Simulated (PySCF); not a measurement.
**One shape, several levels: C3H5AlO (SMILES C#[C][AlH][O]C)**

Wanted: a comparison of 5 runs (HF/3-21G, HF/pcseg-1, M06-2X/STO-3G, M06-2X/def2-SVP, PBE/def2-TZVP) of C3H5AlO. Input form: a Python script.

Program for the calculation: PySCF 2.14.0.

### Step 1. The system as given

The species is C3H5AlO (10 atoms), meant as a singlet with charge 0. As SMILES, `C#[C][AlH][O]C`. The shape comes from GFN2-xTB, which is rough for such elements, and wasn't checked as a minimum. This is one conformer, not always the lowest.

Bond lengths: C1–C2 1.211 Å, C2–Al3 1.946 Å, Al3–O4 1.646 Å, O4–C5 1.400 Å, C1–H6 1.055 Å, Al3–H7 1.523 Å, C5–H8 1.093 Å, C5–H9 1.092 Å, C5–H10 1.092 Å. Some angles: C1–C2–Al3 179.8°, C2–Al3–O4 123.9°, Al3–O4–C5 178.8°, C2–C1–H6 179.5°, C2–Al3–H7 121.9°, O4–Al3–H7 114.2°, O4–C5–H8 110.0°, O4–C5–H9 110.0°, O4–C5–H10 109.9°, H8–C5–H9 108.9°.

### Step 2. Energy and forces at HF/3-21G (run 1)

run.py reads:

```python
import pyscf.grad
from pyscf import gto

mol = gto.M(
    atom='''
C   -2.151750   0.993790   2.324960
C   -1.261160   0.374560   1.787320
Al   0.170430  -0.617370   0.918910
O    0.663040  -0.350310  -0.628490
C    1.062140  -0.102120  -1.946920
H   -2.924930   1.530900   2.802200
H    0.935970  -1.720790   1.636980
H    0.696540  -0.895450  -2.603190
H    0.657360   0.853600  -2.287070
H    2.152360  -0.066810  -2.004710
''',
    charge=0,
    spin=0,
    basis='3-21g',
    max_memory=1860,
    verbose=4,
)

mf = mol.RHF()
mf.conv_tol = 1e-10
mf.kernel()
if not mf.converged:
    mf = mf.newton().run(mf.mo_coeff, mf.mo_occ)

energy = mf.e_tot
print('E = %.10f Eh' % energy)
grad = mf.Gradients().kernel()
dip = mf.dip_moment()
pop, q = mf.mulliken_pop()
```

The run is started by

```sh
OMP_NUM_THREADS=1 python run.py
```

Standard output:

```text
PySCF version 2.14.0

[... 66 lines left out ...]
converged SCF energy = -430.91035443084
[... 12 lines left out ...]
Dipole moment(X, Y, Z, Debye): -0.18423,  0.65847, -0.98418
[... 31 lines left out ...]
pop of  2 Al 4pz          0.03740
pop of  3 O 1s            1.98479
pop of  3 O 2s            0.39247
pop of  3 O 3s            1.44097
pop of  3 O 2px           0.76184
pop of  3 O 2py           0.77604
pop of  3 O 2pz           0.59907
pop of  3 O 3px           1.04544
pop of  3 O 3py           1.05394
pop of  3 O 3pz           0.89460
pop of  4 C 1s            1.98684
pop of  4 C 2s            0.37171
pop of  4 C 3s            0.99295
pop of  4 C 2px           0.55714
pop of  4 C 2py           0.56532
pop of  4 C 2pz           0.42619
pop of  4 C 3px           0.49557
pop of  4 C 3py           0.51050
pop of  4 C 3pz           0.24190
pop of  5 H 1s            0.45975
pop of  5 H 2s            0.21461
pop of  6 H 1s            0.41813
pop of  6 H 2s            0.87099
pop of  7 H 1s            0.48571
pop of  7 H 2s            0.33596
pop of  8 H 1s            0.48653
pop of  8 H 2s            0.33541
pop of  9 H 1s            0.48598
pop of  9 H 2s            0.33488
 ** Mulliken atomic charges  **
charge of    0C =     -0.45836
charge of    1C =     -0.47407
charge of    2Al =      1.45765
charge of    3O =     -0.94915
charge of    4C =     -0.14811
charge of    5H =      0.32564
charge of    6H =     -0.28912
charge of    7H =      0.17833
charge of    8H =      0.17806
charge of    9H =      0.17914
```

Wall time 3.9 s (1 thread of Intel Xeon at 2.70GHz, shared host); peak memory 0.13 GiB.

### Step 3. Energy and gradient at HF/pcseg-1 (run 2)

input.py reads:

```python
# C#[C][AlH][O]C
from pyscf import gto, scf

mol = gto.Mole()
mol.atom = [
    ('C', (-2.151750, 0.993790, 2.324960)),
    ('C', (-1.261160, 0.374560, 1.787320)),
    ('Al', (0.170430, -0.617370, 0.918910)),
    ('O', (0.663040, -0.350310, -0.628490)),
    ('C', (1.062140, -0.102120, -1.946920)),
    ('H', (-2.924930, 1.530900, 2.802200)),
    ('H', (0.935970, -1.720790, 1.636980)),
    ('H', (0.696540, -0.895450, -2.603190)),
    ('H', (0.657360, 0.853600, -2.287070)),
    ('H', (2.152360, -0.066810, -2.004710)),
]
mol.basis = 'pcseg-1'
mol.spin = 0
mol.verbose = 4
mol.max_memory = 1860
mol.build()

mf = scf.RHF(mol)
mf.conv_tol = 1e-10
mf.kernel()
if not mf.converged:
    mf = mf.newton().run(mf.mo_coeff, mf.mo_occ)

e_final = mf.e_tot
print('E = %.10f Eh' % e_final)
grad = mf.nuc_grad_method().kernel()
dip = mf.dip_moment()
pop, q = mf.mulliken_pop()
```

The run is started by

```sh
OMP_NUM_THREADS=1 python input.py
```

Standard output:

```text
PySCF version 2.14.0

[... 68 lines left out ...]
converged SCF energy = -433.210424761782
[... 12 lines left out ...]
Dipole moment(X, Y, Z, Debye): -0.12609,  0.56487, -0.91523
[... 71 lines left out ...]
pop of  4 C 3dyz          0.01806
pop of  4 C 3dz^2         0.02201
pop of  4 C 3dxz          0.01310
pop of  4 C 3dx2-y2       0.01177
pop of  5 H 1s            0.75358
pop of  5 H 2s            0.10307
pop of  5 H 2px           0.01047
pop of  5 H 2py           0.00696
pop of  5 H 2pz           0.00636
pop of  6 H 1s            0.76813
pop of  6 H 2s            0.48129
pop of  6 H 2px           0.00146
pop of  6 H 2py           0.00283
pop of  6 H 2pz           0.00111
pop of  7 H 1s            0.79651
pop of  7 H 2s            0.10699
pop of  7 H 2px           0.00405
pop of  7 H 2py           0.00907
pop of  7 H 2pz           0.00578
pop of  8 H 1s            0.79661
pop of  8 H 2s            0.10718
pop of  8 H 2px           0.00435
pop of  8 H 2py           0.01207
pop of  8 H 2pz           0.00246
pop of  9 H 1s            0.79641
pop of  9 H 2s            0.10701
pop of  9 H 2px           0.01479
pop of  9 H 2py           0.00289
pop of  9 H 2pz           0.00121
 ** Mulliken atomic charges  **
charge of    0C =     -0.14128
charge of    1C =     -0.34623
charge of    2Al =      1.19969
charge of    3O =     -1.00890
charge of    4C =      0.19936
charge of    5H =      0.11956
charge of    6H =     -0.25482
charge of    7H =      0.07761
charge of    8H =      0.07733
charge of    9H =      0.07770
```

Wall time 20 s (1 thread of Intel Xeon at 2.70GHz, shared host); peak memory 0.21 GiB.

### Step 4. Energy and forces at M06-2X/STO-3G (run 3)

job.py reads:

```python
# C#[C][AlH][O]C
import pyscf.grad
from pyscf import gto, dft

mol = gto.Mole()
mol.atom = [
    ('C', (-2.151750, 0.993790, 2.324960)),
    ('C', (-1.261160, 0.374560, 1.787320)),
    ('Al', (0.170430, -0.617370, 0.918910)),
    ('O', (0.663040, -0.350310, -0.628490)),
    ('C', (1.062140, -0.102120, -1.946920)),
    ('H', (-2.924930, 1.530900, 2.802200)),
    ('H', (0.935970, -1.720790, 1.636980)),
    ('H', (0.696540, -0.895450, -2.603190)),
    ('H', (0.657360, 0.853600, -2.287070)),
    ('H', (2.152360, -0.066810, -2.004710)),
]
mol.basis = 'sto-3g'
mol.max_memory = 1860
mol.verbose = 3
mol.build()

mf = dft.RKS(mol)
mf.xc = 'm06-2x'
mf.grids.level = 5
mf.conv_tol = 1e-10
mf.kernel()
if not mf.converged:
    mf = mf.newton().run(mf.mo_coeff, mf.mo_occ)

etot = mf.e_tot
print('E = %.10f Eh' % etot)
grad = mf.Gradients().kernel()
dip = mf.dip_moment()
pop, q = mf.mulliken_pop()
```

The run is started by

```sh
OMP_NUM_THREADS=1 python job.py
```

Standard output:

```text
converged SCF energy = -429.543234386726
E = -429.5432343867 Eh
--------------- RKS gradients ---------------
         x                y                z
0 C    -0.0334095986     0.0233788958     0.0193903517
1 C    -0.0057667089     0.0015204773     0.0087733417
2 Al    -0.0043473792    -0.0032964043     0.0151145388
3 O     0.0135151148     0.0062457330    -0.0373598671
4 C     0.0135623667     0.0027715512    -0.0351913079
5 H     0.0152777700    -0.0104621370    -0.0093451140
6 H     0.0114187581    -0.0140163212     0.0057418167
7 H     0.0017790250     0.0073300445     0.0130983729
8 H     0.0020235612    -0.0122271392     0.0123111690
9 H    -0.0139647046    -0.0013175027     0.0073471725
----------------------------------------------
Dipole moment(X, Y, Z, Debye):  0.65580, -0.14707, -1.07086
 ** Mulliken pop  **
pop of  0 C 1s            1.99356
pop of  0 C 2s            1.13427
pop of  0 C 2px           1.00569
pop of  0 C 2py           1.01318
pop of  0 C 2pz           1.02468
pop of  1 C 1s            1.99414
pop of  1 C 2s            1.32491
pop of  1 C 2px           1.01773
pop of  1 C 2py           0.98786
pop of  1 C 2pz           0.98162
pop of  2 Al 1s           1.99938
pop of  2 Al 2s           1.97738
pop of  2 Al 3s           0.91138
pop of  2 Al 2px          1.93066
pop of  2 Al 2py          1.93154
pop of  2 Al 2pz          1.93251
pop of  2 Al 3px          0.45307
pop of  2 Al 3py          0.47641
pop of  2 Al 3pz          0.42057
pop of  3 O 1s            1.99682
pop of  3 O 2s            1.70406
pop of  3 O 2px           1.76016
pop of  3 O 2py           1.80753
pop of  3 O 2pz           1.18408
pop of  4 C 1s            1.99110
pop of  4 C 2s            1.17826
pop of  4 C 2px           1.03395
pop of  4 C 2py           1.04558
pop of  4 C 2pz           0.84469
pop of  5 H 1s            0.91066
pop of  6 H 1s            1.24061
pop of  7 H 1s            0.92912
pop of  8 H 1s            0.93266
pop of  9 H 1s            0.93019
 ** Mulliken atomic charges  **
charge of    0C =     -0.17138
charge of    1C =     -0.30627
charge of    2Al =      0.96710
charge of    3O =     -0.45264
charge of    4C =     -0.09358
charge of    5H =      0.08934
charge of    6H =     -0.24061
charge of    7H =      0.07088
charge of    8H =      0.06734
charge of    9H =      0.06981
```

Run time: 25 s. Hardware: 1 thread of Intel Xeon at 2.70GHz, shared host; peak memory 0.41 GiB.

Run 4 isn't shown in full; the table further down has it.

### Step 5. Energy and gradient at PBE/def2-TZVP (run 5)

input.py reads:

```python
from pyscf import gto, dft

molecule = gto.Mole()
molecule.atom = '''
C       -2.151750       0.993790       2.324960
C       -1.261160       0.374560       1.787320
Al       0.170430      -0.617370       0.918910
O        0.663040      -0.350310      -0.628490
C        1.062140      -0.102120      -1.946920
H       -2.924930       1.530900       2.802200
H        0.935970      -1.720790       1.636980
H        0.696540      -0.895450      -2.603190
H        0.657360       0.853600      -2.287070
H        2.152360      -0.066810      -2.004710
'''
molecule.charge = 0
molecule.basis = 'def2-tzvp'
molecule.max_memory = 1860
molecule.verbose = 4
molecule.build()

mf = dft.RKS(molecule, xc='pbe')
mf.conv_tol = 1e-10
mf.grids.level = 5
mf.kernel()
if not mf.converged:
    mf = mf.newton().run(mf.mo_coeff, mf.mo_occ)

etot = mf.e_tot
print('Final energy', etot)
grad = mf.nuc_grad_method().kernel()
dip = mf.dip_moment()
pop, q = mf.mulliken_pop()
```

The run is started by

```sh
OMP_NUM_THREADS=1 python input.py
```

Standard output:

```text
PySCF version 2.14.0

[... 87 lines left out ...]
converged SCF energy = -434.656017824837
Final energy -434.6560178248368
[... 12 lines left out ...]
Dipole moment(X, Y, Z, Debye): -0.04755,  0.52067, -1.00188
[... 163 lines left out ...]
pop of  5 H 2s            0.44968
pop of  5 H 3s            0.09999
pop of  5 H 2px           0.00947
pop of  5 H 2py           0.00694
pop of  5 H 2pz           0.00652
pop of  6 H 1s            0.24441
pop of  6 H 2s            0.51973
pop of  6 H 3s            0.30801
pop of  6 H 2px           0.00132
pop of  6 H 2py           0.00242
pop of  6 H 2pz           0.00132
pop of  7 H 1s            0.27886
pop of  7 H 2s            0.47043
pop of  7 H 3s            0.11364
pop of  7 H 2px           0.00518
pop of  7 H 2py           0.00827
pop of  7 H 2pz           0.00628
pop of  8 H 1s            0.27955
pop of  8 H 2s            0.46933
pop of  8 H 3s            0.11275
pop of  8 H 2px           0.00536
pop of  8 H 2py           0.01027
pop of  8 H 2pz           0.00407
pop of  9 H 1s            0.27921
pop of  9 H 2s            0.46987
pop of  9 H 3s            0.11321
pop of  9 H 2px           0.01202
pop of  9 H 2py           0.00459
pop of  9 H 2pz           0.00311
 ** Mulliken atomic charges  **
charge of    0C =     -0.11848
charge of    1C =     -0.24554
charge of    2Al =      0.33695
charge of    3O =     -0.19813
charge of    4C =     -0.21000
charge of    5H =      0.15843
charge of    6H =     -0.07722
charge of    7H =      0.11734
charge of    8H =      0.11867
charge of    9H =      0.11798
```

Wall time 2.6 min (1 thread of Intel Xeon at 2.70GHz, shared host); peak memory 2.9 GiB.

### Step 6. The series

| run | level | integration grid | energy (Eh) | dipole moment (D) | HOMO energy (eV) | LUMO energy (eV) | wall time |
| --- | --- | --- | --- | --- | --- | --- | --- |
| 1 | HF/3-21G | – | -430.910354 | 1.20 | -10.66 | 2.06 | 3.9 s |
| 2 | HF/pcseg-1 | – | -433.210425 | 1.08 | -10.79 | 1.66 | 20 s |
| 3 | M06-2X/STO-3G | 5 | -429.543234 | 1.26 | -5.39 | 5.04 | 25 s |
| 4 | M06-2X/def2-SVP | 5 | -434.629345 | 1.26 | -9.22 | -0.27 | 74 s |
| 5 | PBE/def2-TZVP | 5 | -434.656018 | 1.13 | -6.47 | -1.87 | 2.6 min |

### Step 7. What came out

```
                       quantity          value
            run 5: total energy  -434.65602 Eh
           run 5: dipole moment         1.13 D
             run 5: HOMO energy       -6.47 eV
             run 5: LUMO energy       -1.87 eV
           run 5: HOMO–LUMO gap        4.60 eV
run 5: largest force on an atom     1.592 eV/Å
```

In words: The dipole moment (its size) runs from 1.08 D (HF/pcseg-1) to 1.26 D (M06-2X/STO-3G). The two ends differ in method and basis. The HOMO–LUMO gap runs from 4.60 eV (PBE/def2-TZVP) to 12.73 eV (HF/3-21G). Totals of different functionals can't be ranked against each other. In run 3 the basis is minimal, so the values are rough. All runs together took 4.6 min, the longest 2.6 min.
